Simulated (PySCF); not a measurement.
# C4H8OSi2: a tour of settings, part 2 of 2

PySCF 2.14.0. Atoms count from 0. The steps go on from the part before.

## Step 5: Shielding tensors: WP04/pcSseg-1

Job settings and geometry (Å):

```
{"job": {"kind": "nmr", "xc": "WP04", "basis": "pcSseg-1", "pop": false, "scf": {"aux": "def2-qzvpp-jkfit"}}, "charge": 0, "multiplicity": 1}
Si     2.610114     0.943033    -0.107010
O      1.551940    -0.075368     0.576406
C      0.233121    -0.276895     0.413788
C     -0.445320    -1.204498     1.114150
C     -1.860724    -1.291130     0.817232
C     -2.346243    -0.452096    -0.110751
Si    -0.956353     0.626776    -0.764363
H      2.227356     2.335618     0.140478
H      3.813911     0.536280     0.600512
H      2.680707     0.728414    -1.554621
H      0.006798    -1.851227     1.850891
H     -2.464073    -2.016411     1.345470
H     -3.385276    -0.448121    -0.393935
H     -1.067383     2.049073    -0.437735
H     -0.602989     0.404543    -2.167114
```

Level: GIAO WP04/pcSseg-1 NMR shielding, non-relativistic, gas phase.

What it wrote:

```text
final grid: 122872 points
cycle   1  E = -823.0718999200  dE =  8.932e-01  |g| = 1.017e+00  |ddm| = 3.744e+00
cycle   2  E = -822.6558752325  dE =  4.160e-01  |g| = 1.729e+00  |ddm| = 2.319e+00
cycle   3  E = -823.2541609494  dE = -5.983e-01  |g| = 2.728e-01  |ddm| = 1.829e+00
cycle   4  E = -823.2636528621  dE = -9.492e-03  |g| = 1.629e-01  |ddm| = 3.621e-01
cycle   5  E = -823.2702925361  dE = -6.640e-03  |g| = 5.425e-02  |ddm| = 1.842e-01
cycle   6  E = -823.2710423214  dE = -7.498e-04  |g| = 1.304e-02  |ddm| = 5.664e-02
cycle   7  E = -823.2710855961  dE = -4.327e-05  |g| = 2.157e-03  |ddm| = 1.419e-02
cycle   8  E = -823.2710862108  dE = -6.146e-07  |g| = 1.641e-03  |ddm| = 3.621e-03
cycle   9  E = -823.2710869248  dE = -7.140e-07  |g| = 2.678e-04  |ddm| = 1.459e-03
cycle  10  E = -823.2710869425  dE = -1.766e-08  |g| = 5.463e-05  |ddm| = 2.893e-04
cycle  11  E = -823.2710869431  dE = -6.328e-10  |g| = 2.232e-05  |ddm| = 6.462e-05
converged SCF energy = -823.2710869431

GIAO shielding tensors (ppm)
atom      isotropic    diamagn.    paramagn.     s11        s22        s33       span
  0 Si     385.058     881.882    -496.824    349.240    359.195    446.739     97.499
  1 O      219.074     398.561    -179.487     95.649    219.718    341.856    246.206
  2 C        2.271     259.210    -256.939    -87.778     12.586     82.005    169.782
  3 C       44.198     254.762    -210.564    -58.728     65.230    126.092    184.819
  4 C       18.910     254.272    -235.361   -102.667     24.218    135.180    237.847
  5 C       59.076     262.216    -203.140    -41.755     63.581    155.402    197.157
  6 Si     398.004     884.435    -486.432    361.710    388.765    443.536     81.825
  7 H       27.755      30.635      -2.879     24.882     26.373     32.011      7.129
  8 H       27.815      29.509      -1.694     24.098     26.472     32.875      8.777
  9 H       27.756      30.748      -2.992     24.883     26.377     32.009      7.126
 10 H       25.962      32.993      -7.031     23.237     24.989     29.661      6.425
 11 H       25.167      29.992      -4.825     23.189     24.523     27.791      4.603
 12 H       26.971      30.080      -3.109     26.145     26.672     28.097      1.952
 13 H       28.082      31.069      -2.987     24.943     26.573     32.731      7.788
 14 H       28.082      31.173      -3.091     24.943     26.573     32.731      7.788
```

Wall time 21 s (1 thread of Intel Xeon Platinum 8488C, shared host); peak memory 0.76 GiB.

In short: δ C2 172.8, C4 156.2, C3 130.9, C5 116.0, H11 6.83, H10 6.03 ppm.

## Step 6: NMR shieldings: B3LYP/MINI in chloroform

The job, as its differences from that of step 5:

```diff
@@ -1,2 +1,2 @@
-{"job": {"kind": "nmr", "xc": "WP04", "basis": "pcSseg-1", "pop": false, "scf": {"aux": "def2-qzvpp-jkfit"}}, "charge": 0, "multiplicity": 1}
+{"job": {"kind": "nmr", "xc": "B3LYP", "basis": "MINI", "solvent": "chloroform", "pop": false}, "charge": 0, "multiplicity": 1}
 Si     2.610114     0.943033    -0.107010
```

Method: GIAO B3LYP/MINI NMR shielding, non-relativistic, IEF-PCM chloroform.

What it wrote:

```text
coarse grid: 13640 points
cycle   1  E = -806.2827789121  dE =  9.867e-01  |g| = 4.876e-01  |ddm| = 6.082e+00
cycle   2  E = -806.1773012241  dE =  1.055e-01  |g| = 8.294e-01  |ddm| = 2.155e+00
cycle   3  E = -806.3649241003  dE = -1.876e-01  |g| = 1.155e-01  |ddm| = 1.325e+00
cycle   4  E = -806.3690885255  dE = -4.164e-03  |g| = 5.067e-02  |ddm| = 3.032e-01
cycle   5  E = -806.3699817562  dE = -8.932e-04  |g| = 1.199e-02  |ddm| = 1.104e-01
cycle   6  E = -806.3700338748  dE = -5.212e-05  |g| = 3.482e-03  |ddm| = 2.703e-02
cycle   7  E = -806.3700377553  dE = -3.881e-06  |g| = 1.143e-03  |ddm| = 7.073e-03
final grid: 122872 points
cycle   8  E = -806.4202742398  dE = -2.940e-06  |g| = 1.897e-03  |ddm| = 8.680e-03
cycle   9  E = -806.4202724947  dE =  1.745e-06  |g| = 3.014e-03  |ddm| = 7.381e-03
cycle  10  E = -806.4202754249  dE = -2.930e-06  |g| = 2.355e-04  |ddm| = 4.648e-03
cycle  11  E = -806.4202754433  dE = -1.838e-08  |g| = 6.697e-05  |ddm| = 5.140e-04
cycle  12  E = -806.4202754447  dE = -1.433e-09  |g| = 2.607e-05  |ddm| = 1.524e-04
cycle  13  E = -806.4202754449  dE = -2.026e-10  |g| = 1.126e-05  |ddm| = 6.072e-05
converged SCF energy = -806.4202754449

GIAO shielding tensors (ppm)
atom      isotropic    diamagn.    paramagn.     s11        s22        s33       span
  0 Si     679.369     872.983    -193.614    620.049    632.365    785.692    165.642
  1 O      324.696     381.920     -57.224    -19.877    407.244    586.722    606.600
  2 C       87.482     243.241    -155.759     29.072     88.888    144.486    115.414
  3 C      115.502     246.779    -131.277     39.456    126.783    180.267    140.811
  4 C       94.889     247.293    -152.404     11.639     88.802    184.226    172.588
  5 C      125.971     247.740    -121.770     48.450    129.578    199.883    151.433
  6 Si     675.601     873.344    -197.743    608.472    673.580    744.750    136.278
  7 H       27.308      28.050      -0.742     22.899     25.785     33.241     10.343
  8 H       26.914      29.195      -2.281     21.621     25.189     33.931     12.310
  9 H       27.310      27.942      -0.632     22.902     25.789     33.239     10.337
 10 H       24.273      29.324      -5.051     20.187     22.635     29.998      9.810
 11 H       23.249      29.733      -6.484     20.764     22.227     26.755      5.991
 12 H       25.038      29.547      -4.509     22.383     24.141     28.590      6.207
 13 H       28.073      27.982       0.091     24.054     26.024     34.142     10.088
 14 H       28.073      27.813       0.260     24.053     26.025     34.141     10.088
```

It took 5.5 s on 1 thread of Intel Xeon Platinum 8488C, shared host.

This run: σ C2 87.5, C4 94.9, C3 115.5, C5 126.0, H11 23.25, H10 24.27 ppm.

## Step 7: Comparing the runs: NMR shifts

Isotropic shieldings (ppm) of some atoms, chosen among heavy atoms and hydrogens apart, with basis size and wall time:

```
                     run    C2    C4    H11    H12    Si0    Si6     O1  functions   time
           BLYP/pcSseg-1   4.7  21.9  24.70  26.65  369.5  397.2  205.6        173   30 s
            PBE0/pcseg-1  23.3  40.4  24.62  26.42  381.4  409.1  236.4        146   35 s
           WP04/pcSseg-1   2.3  18.9  25.17  26.97  385.1  398.0  219.1        173   21 s
B3LYP/MINI in chloroform  87.5  94.9  23.25  25.04  679.4  675.6  324.7         51  5.5 s
```

## Step 8: Outcome

What follows sums up all 2 parts.

```
                                                              quantity                                              value
                                ¹³C shifts against TMS (BLYP/pcSseg-1)                     173.3, 156.2, 130.4, 114.2 ppm
¹H shifts against TMS (BLYP/pcSseg-1, means over atoms taken as alike)                   7.10, 6.23, 5.15, 5.07, 4.54 ppm
                               ²⁹Si shifts against TMS (BLYP/pcSseg-1)                                   -50.5, -78.3 ppm
                                ¹⁷O shifts against H2O (BLYP/pcSseg-1)                                          130.0 ppm
                          largest coupling of the table (PW91/pcseg-1)  ¹J(Si,H) Si0–H7, -207.2 Hz (mean over like pairs)
                    range of the shielding of O1 (minimal bases aside)                                 205.6 to 236.4 ppm
                                         property runs in this session    5, of which 0 failed and 1 gave unsound results
```

What this shows: Single values in the summary come from the first sound run of each kind (BLYP/pcSseg-1; PW91/pcseg-1), which need not be the best level. At BLYP/pcSseg-1: The widest tensor belongs to O1: span 293 ppm, with a paramagnetic part of -190 ppm. In the run at PW91/pcseg-1, the largest coupling of the table is Si0–H7 (mean over like pairs), -207.2 Hz, of which the Fermi-contact term gives -207.4 Hz. Couplings across rotatable bonds belong to this one conformer; where others are populated, the observed values are averages. Leaving out the minimal-basis runs, which are unusable for shieldings: In ppm, O1 moves most: its shielding spreads over 30.8 ppm, from 205.6 (BLYP/pcSseg-1) to 236.4 (PBE0/pcseg-1). Couplings from bases without tight functions are rough.
